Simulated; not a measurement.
# MnPt3: one candidate structure

Where does MnPt3 go from the start given, Ni3Sn (D0_19) type (P6_3/mmc, No. 194)?

Computed with an electronic-structure code (DFT PBE, scalar-relativistic, plane waves, PAW, unless a step's input says otherwise).

## (1) The starting structure

It takes space group P6_3/mmc (No. 194, hexagonal). The conventional cell has a = 5.558 Å, b = 5.558 Å, c = 4.461 Å, α = 90.00°, β = 90.00°, γ = 120.00°. Around Mn (site symmetry -6m2) lie 12 Pt at 2.75 to 2.78 Å. Pt (site symmetry mm2) has 4 Mn at 2.75 to 2.78 Å and 8 Pt at 2.75 to 2.78 Å as nearest neighbours.

As a file:

```cif
data_structure
_symmetry_space_group_name_H-M 'P6_3/mmc'
_symmetry_Int_Tables_number 194
_cell_length_a 5.5577
_cell_length_b 5.5577
_cell_length_c 4.4609
_cell_angle_alpha 90.000
_cell_angle_beta 90.000
_cell_angle_gamma 120.000
_cell_volume 119.33
loop_
_atom_site_label
_atom_site_type_symbol
_atom_site_symmetry_multiplicity
_atom_site_Wyckoff_symbol
_atom_site_fract_x
_atom_site_fract_y
_atom_site_fract_z
_atom_site_occupancy
Mn1 Mn 2 c 0.33333 0.66667 0.25000 1
Pt1 Pt 6 h 0.83300 0.66600 0.25000 1
```

## (2) A first look at the start

input.yaml reads:

```yaml
crystal:
  lattice:
    - [5.5577381698, 0.0, 0.0]
    - [-2.7788690849, 4.8131424426, 0.0]
    - [0.0, 0.0, 4.4609423976]
  atoms:
    - { symbol: Mn, position: [0.3333333333, 0.6666666667, 0.25], spin: 4.0 }
    - { symbol: Mn, position: [0.6666666667, 0.3333333333, 0.75], spin: 4.0 }
    - { symbol: Pt, position: [0.833, 0.666, 0.25] }
    - { symbol: Pt, position: [0.167, 0.833, 0.75] }
    - { symbol: Pt, position: [0.334, 0.167, 0.25] }
    - { symbol: Pt, position: [0.167, 0.334, 0.75] }
    - { symbol: Pt, position: [0.833, 0.167, 0.25] }
    - { symbol: Pt, position: [0.666, 0.833, 0.75] }
basis:
  ecutwfc: 420
kpoints:
  mp_grid: { grid: [6, 6, 4] }
hamiltonian:
  xc: pbe
scf:
  occupations: { method: gaussian, width: 0.1 }
  lower_state_search: "off"
output:
  forces: true
  stress: true
  eigenvalues: true
  populations: true
magnetization:
  spin_polarized: true
```

Run with:

```sh
dft run input.yaml --threads 1 --pin off --max-ram 2560MiB --backend cpu --events-out ev --progress --plain --runs-dir out
```

The program printed:

```text
Warning: RAYON_NUM_THREADS=1 ignored (pool sized by the plan → 1); use --threads N
Engine: dft, x86_64-unknown-linux-gnu
Pseudopotentials: kind: paw
Pseudopotential: Mn, paw, valence charge 15, recommended cutoff 420 eV (normal), Mn.paw
Pseudopotential: Pt, paw, valence charge 18, recommended cutoff 420 eV (normal), Pt.paw
Functional definition: PBE
  parameter kappa = 0.804
  parameter beta = 0.06672455060314922
  exchange = pbe_x(kappa = kappa, mu = beta*pi^2/3)
  correlation = pbe_c(beta = beta)
Crystal: 8 atoms, lattice volume = 119.331 Å³
Basis set: ecut = 420 eV, 2331 PW (Γ), exchange–correlation on 80×80×60 points (8 copies of the dense FFT grid, shifted against one another)
Bands: 88, of which v1, the nominal top of the filled ones, is band 69 counted from 1 (68 counted from 0)
Symmetry: 24 space group operations
Space group: P63/mmc (ITA 194), of the structure as read, at distance tolerance 4.9e-5 Å
Magnetic group: BNS 194.263 (UNI 1493), of the structure as read, at distance tolerance 4.9e-5 Å
k-points: 21 of 144
Non-local potential: Mn, projectors of the file, l = 0: 3, l = 1: 2, l = 2: 3, l = 3: 1
Non-local potential: Pt, projectors of the file, l = 0: 3, l = 1: 2, l = 2: 2, l = 3: 1
PAW form: soft (Blöchl's): semilocal exchange-correlation on the pseudo side does not see the compensation charge
PAW one-centre angular grid: Mn, 590 points (default); XC on 64 Gauss nodes
PAW one-centre angular grid: Pt, 590 points (default); XC on 64 Gauss nodes
Initial density: superposition of atomic densities (chi_scale 0.1, normalization cell, long waves kept (reshape's long-wave potential 0.01 eV rms))
Starting moments: Σ|m| = 8 μB on 2 of 8 sites
Initial wavefunctions: pseudopotential atomic-orbital guess
Functional: x = pbe(κ = 0.804, μ = 0.2195149727645171), c = pbe(β = 0.06672455060314922)
SCF iter   1: F=—  HF=-82968.122172 eV  |F-HF|=—  |Δ(HF+E_count)|=         —  Δρ=3.80e-1 (↑1.28e-1 ↓3.80e-1)  dr2=4.15e2  dr2_m=2.26e1  M=2.272 μB ∫|m|=2.330 μB  β_m=0.30  ethr=3.10e-3  ⟨swp⟩=5.1  Hψ=11276  notcnv=0  defer=98
preconditioner: auto → Kerker (q_TF=auto, 2.795 Å⁻¹)  [metal: Δε(μ)=0.008 eV  Ē_g=8.444 eV  σ=0.100 eV  W_gap=0.05  n_scr=44 (ndim 8)  ℏωp=29.2 eV  f_vac=0.000  D(μ)=16.50/eV (n_scr^D=276)]
spin=Collinear: Kerker preconditioning applied to the charge; magnetization (m = ρ↑ − ρ↓) channel mixes plain (no charge-response kernel on spin).
SCF iter   2: F=—  HF=-82949.486208 eV  |F-HF|=—  |Δ(HF+E_count)|=    1.86e1  Δρ=2.38e-1 (↑2.38e-1 ↓7.84e-2)  dr2=1.06e2  dr2_m=7.38e0  M=5.005 μB ∫|m|=5.305 μB  β_m=0.30  ethr=3.10e-3  ⟨swp⟩=4.0  Hψ=8230  notcnv=0  defer=380
SCF iter   3: F=—  HF=-82939.161166 eV  |F-HF|=—  |Δ(HF+E_count)|=    1.03e1  Δρ=3.51e-2 (↑3.08e-2 ↓3.51e-2)  dr2=5.52e0  dr2_m=3.56e-2  M=7.709 μB ∫|m|=8.060 μB  β_m=0.30  ethr=3.10e-3  ⟨swp⟩=3.8  Hψ=7751  notcnv=0  defer=401
SCF iter   4: F=—  HF=-82938.199423 eV  |F-HF|=—  |Δ(HF+E_count)|=   9.62e-1  Δρ=3.64e-2 (↑3.64e-2 ↓8.62e-3)  dr2=1.90e0  dr2_m=2.97e-1  M=8.057 μB ∫|m|=8.396 μB  β_m=0.30  ethr=3.10e-3  ⟨swp⟩=2.9  Hψ=6561  notcnv=0  defer=403
SCF iter   5: F=—  HF=-82937.886454 eV  |F-HF|=—  |Δ(HF+E_count)|=   3.13e-1  Δρ=1.59e-2 (↑7.95e-3 ↓1.59e-2)  dr2=2.47e-1  dr2_m=1.05e-1  M=8.101 μB ∫|m|=8.435 μB  β_m=0.30  ethr=1.38e-3  ⟨swp⟩=2.5  Hψ=5960  notcnv=0  defer=403
Mixer restart at iter 5: flushing history
spin-set hold released at iteration 5 (the charge has settled, or the pull on large starting moments outlasts its swing): the magnetisation degrees of freedom join the quasi-Newton model from the next iteration; the mixer history was flushed
SCF iter   6: F=—  HF=-82937.904102 eV  |F-HF|=—  |Δ(HF+E_count)|=   1.76e-2  Δρ=9.99e-3 (↑8.49e-3 ↓9.99e-3)  dr2=1.10e-1  dr2_m=7.43e-2  M=8.141 μB ∫|m|=8.512 μB  β_m=0.54  ethr=1.79e-4  ⟨swp⟩=2.1  Hψ=4199  notcnv=0  defer=402
SCF iter   7: F=—  HF=-82937.926997 eV  |F-HF|=—  |Δ(HF+E_count)|=   2.29e-2  Δρ=7.94e-3 (↑3.29e-3 ↓7.94e-3)  dr2=1.09e-1  dr2_m=1.28e-2  M=8.196 μB ∫|m|=8.596 μB  β_m=0.62  ethr=7.94e-5  ⟨swp⟩=2.7  Hψ=5055  notcnv=0  defer=402
SCF iter   8: F=—  HF=-82937.919422 eV  |F-HF|=—  |Δ(HF+E_count)|=   7.57e-3  Δρ=1.40e-3 (↑1.40e-3 ↓9.82e-4)  dr2=6.55e-3  dr2_m=4.25e-4  M=8.286 μB ∫|m|=8.737 μB  β_m=0.81  ethr=7.89e-5  ⟨swp⟩=2.1  Hψ=5134  notcnv=0  defer=402
SCF iter   9: F=—  HF=-82937.919829 eV  |F-HF|=—  |Δ(HF+E_count)|=   4.07e-4  Δρ=5.75e-4 (↑5.75e-4 ↓5.67e-4)  dr2=1.85e-3  dr2_m=4.60e-5  M=8.317 μB ∫|m|=8.767 μB  β_m=0.90  ethr=4.74e-6  ⟨swp⟩=1.7  Hψ=4178  notcnv=0  defer=402
SCF iter  10: F=—  HF=-82937.919687 eV  |F-HF|=—  |Δ(HF+E_count)|=   1.43e-4  Δρ=1.03e-4 (↑1.03e-4 ↓8.13e-5)  dr2=2.96e-5  dr2_m=5.54e-6  M=8.328 μB ∫|m|=8.776 μB  β_m=0.93  ethr=1.34e-6  ⟨swp⟩=1.5  Hψ=3371  notcnv=0  defer=402
SCF iter  11: F=—  HF=-82937.919698 eV  |F-HF|=—  |Δ(HF+E_count)|=   1.18e-5  Δρ=1.13e-4 (↑1.13e-4 ↓4.37e-5)  dr2=2.49e-5  dr2_m=2.08e-6  M=8.332 μB ∫|m|=8.779 μB  β_m=0.97  ethr=2.15e-8  ⟨swp⟩=2.0  Hψ=6105  notcnv=0  defer=402
SCF iter  12: F=—  HF=-82937.919697 eV  |F-HF|=—  |Δ(HF+E_count)|=   1.39e-6  Δρ=4.64e-5 (↑4.64e-5 ↓1.40e-5)  dr2=4.12e-6  dr2_m=4.40e-7  M=8.334 μB ∫|m|=8.781 μB  β_m=0.97  ethr=1.80e-8  ⟨swp⟩=1.4  Hψ=3322  notcnv=0  defer=402
SCF iter  13: F=-82937.919697 eV  HF=-82937.919697 eV  |F-HF|=1.92e-9  |Δ(HF+E_count)|=   2.58e-7  Δρ=8.42e-6 (↑8.42e-6 ↓6.44e-6)  dr2=1.20e-8  dr2_m=5.68e-8  M=8.335 μB ∫|m|=8.783 μB  ethr=7.25e-11  ⟨swp⟩=9.4  Hψ=18376  notcnv=0
SCF 1 converged in 13 iterations: F = -82937.919697 eV  dr2 = 1.20e-8
SCF converged after 13 iterations
Magnetization: 8.3353 μB (73.1676 up, 64.8324 down)
Absolute magnetization: 8.7874 μB (∫|ρ↑−ρ↓|, with the PAW one-centre terms)
Spin contamination: 0.5761 ħ² per cell (⟨S²⟩ above its minimum at these occupations)
Per-site moments (μB) at R_I (Å): [(3.7447217043367793, 1.1325926280327294), (3.7447217043367793, 1.1325926280327294), (0.13319736258878734, 1.1325926280327299), (0.13319736258878698, 1.1325926280327294), (0.1331973625887871, 1.1325926280327296), (0.13319736258878673, 1.1325926280327296), (0.13319736258878673, 1.1325926280327294), (0.13319736258878645, 1.1325926280327296)]
Free energy (F): -82937.919697 eV
Harris-Foulkes:  -82937.919697 eV  (|F-HF|=1.92e-9)
Internal energy: -82937.871642 eV  (E = F + TS)
E sigma→0 (E₀):  -82937.895669 eV
Entropy (-TS):   -0.048055 eV (-6.007 meV/atom)
Fermi energy:    21.284909 eV
--- Per-component energies (eV) ---
  E_band       = -1273.840938
  E_kinetic    = 4432.264352
  E_local      = -12585.775517  (includes V_loc(G=0)·N_el)
  E_nonlocal   = 1691.571580
  E_hartree    = 4818.014647
  E_xc         = -1798.568483
  E_vxc        = -2108.693885  (∫ρ·V_xc dr)
  E_paw        = -59331.185117  (= ΣΔE_a)
  E_vpaw       = -2339.243368  (= ΣTr[D̂ρ^β])
  E_aug_tail   = 0.001155  (compensation charges beyond the density's cutoff)
  E_ewald      = -20164.194260
  E_smearing   = -0.048055  (= −TS)
  E_closure    = -0.000000  (closes the sum)
  Σ components = -82937.919697   (vs F -82937.919697, Δ=0.00e0)
--- Forces (eV/Å), atoms counted from 1 ---
  atom   1  Mn    -0.00000000    -0.00000000     0.00000000
  atom   2  Mn     0.00000000     0.00000000    -0.00000000
  atom   3  Pt     0.00000000    -0.05088875     0.00000000
  atom   4  Pt     0.04407095    -0.02544437     0.00000000
  atom   5  Pt     0.04407095     0.02544437    -0.00000000
  atom   6  Pt     0.00000000     0.05088875    -0.00000000
  atom   7  Pt    -0.04407095     0.02544437     0.00000000
  atom   8  Pt    -0.04407095    -0.02544437     0.00000000
  max |Σ_I F_I| component: 3.47e-17 eV/Å
--- Stress (GPa, compression-positive) ---
        3.256057       0.000000      -0.000000
        0.000000       3.256057       0.000000
       -0.000000       0.000000       7.545713
  P = ⅓ Tr σ = 4.6859 GPa (46.859 kbar)
--- Band table (eV; the first three rows and the last of 42) ---
  k-point 0 ↑: bands = ["-77.1502", "-77.1277", "-77.1277", "-77.1250", "-77.1152", "-77.1152", "-59.6651", "-59.6650", "-31.5838", "-31.5547", "-31.5057", "-31.4691", "-31.4691", "-31.4453", "-31.4453", "-31.4305", "-31.4305", "-31.3588", "-31.2632", "-31.2632", "-31.2350", "-31.2288", "-31.2288", "-31.2205", "-31.2205", "-31.2116", "-28.4144", "-28.4144", "-28.4140", "-28.4140", "-28.3850", "-28.3849", "11.6003", "14.5733", "14.9646", "15.0734", "15.0734", "15.1491", "15.1491", "15.1819", "15.1838", "15.8729", "15.8729", "17.3811", "17.6560", "17.6560", "17.9353", "17.9967", "17.9967", "18.0050", "18.1758", "18.1758", "18.5356", "18.5356", "18.5909", "18.5909", "18.5973", "18.5973", "18.8174", "18.9996", "19.0258", "19.0258", "20.8008", "20.8008", "20.8227", "20.8227", "20.9821", "21.0491", "21.0491", "21.0841", "21.0841", "21.2901", "21.6006", "21.6435", "22.7859", "23.3106", "23.3106", "24.2783", "24.6234", "24.6234", "27.4715", "28.8815", "28.8815", "29.7745", "30.4196", "30.4687", "30.4687", "31.6503"]
  k-point 1 ↑: bands = ["-77.1465", "-77.1287", "-77.1259", "-77.1259", "-77.1171", "-77.1171", "-59.6651", "-59.6650", "-31.5814", "-31.5594", "-31.5195", "-31.5195", "-31.4788", "-31.4788", "-31.4625", "-31.3501", "-31.3501", "-31.3408", "-31.2615", "-31.2615", "-31.2533", "-31.2527", "-31.2295", "-31.2295", "-31.2179", "-31.2179", "-28.4139", "-28.4139", "-28.4136", "-28.4136", "-28.3860", "-28.3855", "12.1970", "14.4590", "14.5873", "14.7524", "14.7524", "15.0327", "15.3401", "15.3401", "16.2314", "16.4262", "16.4262", "16.5140", "16.5140", "16.5725", "17.8318", "17.9526", "17.9685", "17.9685", "18.2524", "18.2524", "18.4093", "18.4093", "18.6636", "18.6636", "18.8794", "19.2638", "19.5166", "19.5166", "20.4356", "20.4356", "20.4381", "20.4381", "20.5115", "20.6529", "20.7323", "20.7323", "20.9054", "20.9054", "21.0804", "21.0804", "21.4255", "21.6040", "22.0824", "22.4909", "22.4909", "24.0949", "24.2516", "24.2516", "28.0378", "28.0378", "28.1181", "28.1181", "29.0819", "29.2096", "30.3480", "33.2451"]
  k-point 2 ↑: bands = ["-77.1376", "-77.1376", "-77.1215", "-77.1215", "-77.1215", "-77.1215", "-59.6651", "-59.6651", "-31.5723", "-31.5723", "-31.5242", "-31.5242", "-31.5242", "-31.5242", "-31.3559", "-31.3559", "-31.2972", "-31.2972", "-31.2776", "-31.2776", "-31.2776", "-31.2776", "-31.2269", "-31.2269", "-31.2269", "-31.2269", "-28.4133", "-28.4133", "-28.4133", "-28.4133", "-28.3865", "-28.3865", "13.6091", "13.6091", "14.7305", "14.7305", "14.9913", "14.9913", "14.9913", "14.9913", "16.3151", "16.3151", "16.3151", "16.3151", "16.3387", "16.3387", "17.7296", "17.7296", "17.9823", "17.9823", "17.9823", "17.9823", "19.0724", "19.0724", "19.2915", "19.2915", "19.2915", "19.2915", "20.1963", "20.1963", "20.2696", "20.2696", "20.2696", "20.2696", "20.3232", "20.3232", "20.3232", "20.3232", "20.9875", "20.9875", "20.9875", "20.9875", "21.5088", "21.5088", "22.7717", "22.7717", "22.7717", "22.7717", "22.7755", "22.7755", "27.3152", "27.3152", "27.3152", "27.3152", "28.6887", "28.6887", "34.7407", "34.7407"]
  k-point 20 ↓: bands = ["-77.0364", "-77.0364", "-77.0360", "-77.0360", "-77.0281", "-77.0281", "-55.5754", "-55.5754", "-31.3876", "-31.3876", "-31.3787", "-31.3787", "-31.3568", "-31.3568", "-31.2643", "-31.2643", "-31.2463", "-31.2463", "-31.1876", "-31.1876", "-31.1842", "-31.1842", "-31.1323", "-31.1323", "-31.1303", "-31.1303", "-24.4093", "-24.4093", "-24.4093", "-24.4093", "-24.3788", "-24.3788", "15.0666", "15.0666", "15.2784", "15.2784", "16.0575", "16.0575", "16.2898", "16.2898", "16.6390", "16.6390", "16.6444", "16.6444", "17.0028", "17.0028", "17.4349", "17.4349", "17.5312", "17.5312", "18.0875", "18.0875", "18.2667", "18.2667", "18.7293", "18.7293", "19.0368", "19.0368", "19.8750", "19.8750", "20.1083", "20.1083", "20.3280", "20.3280", "21.0801", "21.0801", "21.6134", "21.6134", "22.7643", "22.7643", "23.0129", "23.0129", "23.3038", "23.3038", "23.4505", "23.4505", "23.5336", "23.5336", "27.7308", "27.7308", "28.9282", "28.9282", "29.9053", "29.9053", "33.9513", "33.9513", "34.1724", "34.1724"]
--- Löwdin populations: 8 sites ---
  site symbol       q [e]    m [muB]
     0     Mn     14.4361     3.8844
     1     Mn     14.4361     3.8844
     2     Pt     17.9734     0.1101
     3     Pt     17.9734     0.1101
     4     Pt     17.9734     0.1101
     5     Pt     17.9734     0.1101
     6     Pt     17.9734     0.1101
     7     Pt     17.9734     0.1101
  spilling = 0.009330 (of n_electrons = 138.000000)
```

It took 17 s on 1 thread of AMD EPYC 9R45 (Zen 5), shared host; peak memory 0.66 GiB.

Per atom:

| atom | moment in the atom's sphere (μB) | Löwdin electrons |
| --- | --- | --- |
| Mn1 | 3.74 | 14.44 |
| Mn2 | 3.74 | 14.44 |
| Pt3 | 0.13 | 17.97 |
| Pt4 | 0.13 | 17.97 |
| Pt5 | 0.13 | 17.97 |
| Pt6 | 0.13 | 17.97 |
| Pt7 | 0.13 | 17.97 |
| Pt8 | 0.13 | 17.97 |

The Löwdin counts miss 1.29 of the 138 electrons, which the atomic orbitals do not span, so they are no charges.

From the probe: pressure 4.7 GPa, largest force 0.05 eV/Å, gap on this mesh none (metal). Stress or forces are large, so a loose relaxation on a coarse mesh comes first.

(Continued in part 2 of 3.)
